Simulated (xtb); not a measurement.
**CH4NOSi (SMILES O=CN[SiH2]) at GFN0-xTB**

What is the energy change on altering one bond length of CH4NOSi at GFN0-xTB? 

Program for the calculation: xtb 6.7.1.

18 further runs of the same task are left out: 1 for a known fault of the program, 17 set aside as unsound or not needed.

### 1 The structure to begin with

The species is CH4NOSi (8 atoms), meant as a doublet with charge 0. SMILES: `O=CN[SiH2]`. The shape is that of a GFN2-xTB optimisation.

Bond lengths: O1–C2 1.212 Å, C2–N3 1.339 Å, N3–Si4 1.760 Å, C2–H5 1.102 Å, N3–H6 1.008 Å, Si4–H7 1.459 Å, Si4–H8 1.448 Å. Angles: O1–C2–N3 120.6°, C2–N3–Si4 113.5°, O1–C2–H5 123.1°, N3–C2–H5 116.3°, C2–N3–H6 119.9°, Si4–N3–H6 126.6°, N3–Si4–H7 102.9°, N3–Si4–H8 110.6°, H7–Si4–H8 117.8°. A long bond or contact: O1–Si4 2.717 Å.

### 2 Energy and forces at GFN0-xTB

start.xyz reads:

```xyz
8
CH4NOSi
O     -0.11749000     1.74383000    -0.53407000
C      0.62985000     1.10231000     0.17192000
N      0.35982000    -0.17580000     0.46460000
Si    -1.11539000    -0.77118000    -0.28889000
H      1.55476000     1.51749000     0.60330000
H      0.96990000    -0.68917000     1.08153000
H     -1.21956000    -2.13231000     0.22679000
H     -1.06190000    -0.59517000    -1.72519000
```

Launch:

```bash
$ xtb start.xyz --grad -u 1 --json --gfn 0 > out.txt
```

The log of the run:

```text
* xtb version 6.7.1
[...]
          :  # basis functions                  30          :
[...]
          :  # electrons                        23          :
[...]
 Zeroth order Hamiltonian       ...        0 min,  0.000 sec (  9.682%)
[...]
         ::                     SUMMARY                     ::
         :::::::::::::::::::::::::::::::::::::::::::::::::::::
         :: total energy             -12.325234353445 Eh    ::
         :: gradient norm              0.027933988207 Eh/a0 ::
         :: HOMO-LUMO gap              2.001039041125 eV    ::
         ::.................................................::
         :: H0 energy                -12.283067786303 Eh    ::
         :: repulsion energy           0.130349176625 Eh    ::
         :: electrostat energy        -0.146794275548 Eh    ::
         :: -> Gsolv                   0.000000000000 Eh    ::
         ::    -> Gsasa                0.000000000000 Eh    ::
         ::    -> Gshift               0.000000000000 Eh    ::
         :: dispersion energy         -0.001813327120 Eh    ::
         :: short-range corr.         -0.023908141100 Eh    ::
         :: add. restraining           0.000000000000 Eh    ::
         :: total charge              -0.000000000000 e     ::
         :::::::::::::::::::::::::::::::::::::::::::::::::::::
[...]
        12        1.0000           -0.3211305              -8.7384 (HOMO)
        13                         -0.2475937              -6.7374 (LUMO)
[...]
     #   Z          covCN         q      C6AA      α(0)
     1   8 O        0.868    -0.575    25.428     6.766
     2   6 C        2.839     0.729    16.703     6.676
     3   7 N        2.594    -1.092    55.588    11.162
     4  14 Si       2.819     0.664   190.614    29.577
     5   1 H        0.923    -0.002     3.101     2.754
     6   1 H        0.860     0.392     0.494     1.101
     7   1 H        0.919    -0.072     4.672     3.380
     8   1 H        0.922    -0.043     3.924     3.098
[...]
     #   Z sym  total        # sym  WBO       # sym  WBO       # sym  WBO
 ---------------------------------------------------------------------------
     1   8 O    1.976 --     2 C    1.676     3 N    0.162
     2   6 C    3.900 --     1 O    1.676     3 N    1.250     5 H    0.940
     3   7 N    3.305 --     2 C    1.250     6 H    0.948     4 Si   0.923
                             1 O    0.162
     4  14 Si   2.932 --     8 H    0.933     7 H    0.929     3 N    0.923
     5   1 H    0.994 --     2 C    0.940
     6   1 H    0.968 --     3 N    0.948
     7   1 H    0.952 --     4 Si   0.929
     8   1 H    0.961 --     4 Si   0.933
 ---------------------------------------------------------------------------
[...]
          | TOTAL ENERGY              -12.325234353445 Eh   |
          | GRADIENT NORM               0.027933988207 Eh/α |
          | HOMO-LUMO GAP               2.001039041125 eV   |
           -------------------------------------------------
[...]
```

Standard error:

```text
normal termination of xtb
```

It took 0.056 s on 1 thread of Intel Xeon Platinum 8175M at 2.50GHz (Skylake/Cascade Lake), shared host.

### 3 The distorted shape, same level

in.coord reads:

```
$coord angs
     0.3250550     1.9224370    -0.3080320  O
     1.0723950     1.2809170     0.3979580  C
     0.8023650     0.0028070     0.6906380  N
    -1.1153900    -0.7711800    -0.2888900  Si
     1.9973050     1.6960970     0.8293380  H
     1.4124450    -0.5105630     1.3075680  H
    -1.2195600    -2.1323100     0.2267900  H
    -1.0619000    -0.5951700    -1.7251900  H
$end
```

Launch:

```bash
$ xtb -c 0 --uhf 1 --grad --json --gfn0 -P 1 -- in.coord > run.log
```

The log of the run, cut to the lines that bear on the results:

```text
* xtb version 6.7.1
[...]
[WARNING] Please study the warnings concerning your input carefully
-1- prog_main_parseArguments: The use of '--gfn0' is discouraged, please use '--gfn 0' next time
########################################################################
[...]
          :  # basis functions                  30          :
[...]
          :  # electrons                        23          :
[...]
 Zeroth order Hamiltonian       ...        0 min,  0.000 sec (  9.174%)
[...]
         ::                     SUMMARY                     ::
         :::::::::::::::::::::::::::::::::::::::::::::::::::::
         :: total energy             -12.300558882308 Eh    ::
         :: gradient norm              0.026172227934 Eh/a0 ::
         :: HOMO-LUMO gap              0.934320009887 eV    ::
         ::.................................................::
         :: H0 energy                -12.248522450686 Eh    ::
         :: repulsion energy           0.117066207577 Eh    ::
         :: electrostat energy        -0.142457912290 Eh    ::
         :: -> Gsolv                   0.000000000000 Eh    ::
         ::    -> Gsasa                0.000000000000 Eh    ::
         ::    -> Gshift               0.000000000000 Eh    ::
         :: dispersion energy         -0.001773657174 Eh    ::
         :: short-range corr.         -0.024871069735 Eh    ::
         :: add. restraining           0.000000000000 Eh    ::
         :: total charge               0.000000000000 e     ::
         :::::::::::::::::::::::::::::::::::::::::::::::::::::
[...]
        12        1.0000           -0.3276236              -8.9151 (HOMO)
        13                         -0.2932880              -7.9808 (LUMO)
[...]
          | TOTAL ENERGY              -12.300558882308 Eh   |
          | GRADIENT NORM               0.026172227934 Eh/α |
          | HOMO-LUMO GAP               0.934320009887 eV   |
           -------------------------------------------------
[...]
```

Standard error:

```text
normal termination of xtb
```

Wall time 0.055 s (1 thread of Intel Xeon Platinum 8175M at 2.50GHz (Skylake/Cascade Lake), shared host).

### 4 What came out

At GFN0-xTB:

| quantity | value |
| --- | --- |
| first shape: total energy | -12.32523 Eh |
| first shape: dipole moment | 3.44 D |
| first shape: HOMO energy (partly filled) | -8.74 eV |
| first shape: LUMO energy | -6.74 eV |
| first shape: dispersion energy | -4.76 kJ/mol |
| first shape: largest force on an atom | 0.859 eV/Å |
| first shape: mean polarisability (D4 model) | 64.5 bohr³ |
| distorted shape: total energy | -12.30056 Eh |
| distorted shape: dipole moment | 5.22 D |
| distorted shape: HOMO energy (partly filled) | -8.92 eV |
| distorted shape: LUMO energy | -7.98 eV |
| distorted shape: dispersion energy | -4.66 kJ/mol |
| distorted shape: largest force on an atom | 0.789 eV/Å |
| distorted shape: mean polarisability (D4 model) | 64.6 bohr³ |
| energy change with the N3–Si4 bond stretched from 1.760 to 2.288 Å | 0.671 eV |

With the N3–Si4 bond stretched from 1.760 to 2.288 Å the energy rises by 0.67 eV (15.5 kcal/mol). The first shape isn't relaxed at this level, so the change isn't measured from a minimum. The largest force (first shape) is 0.86 eV/Å: the shape isn't a stationary point for this species at this level.
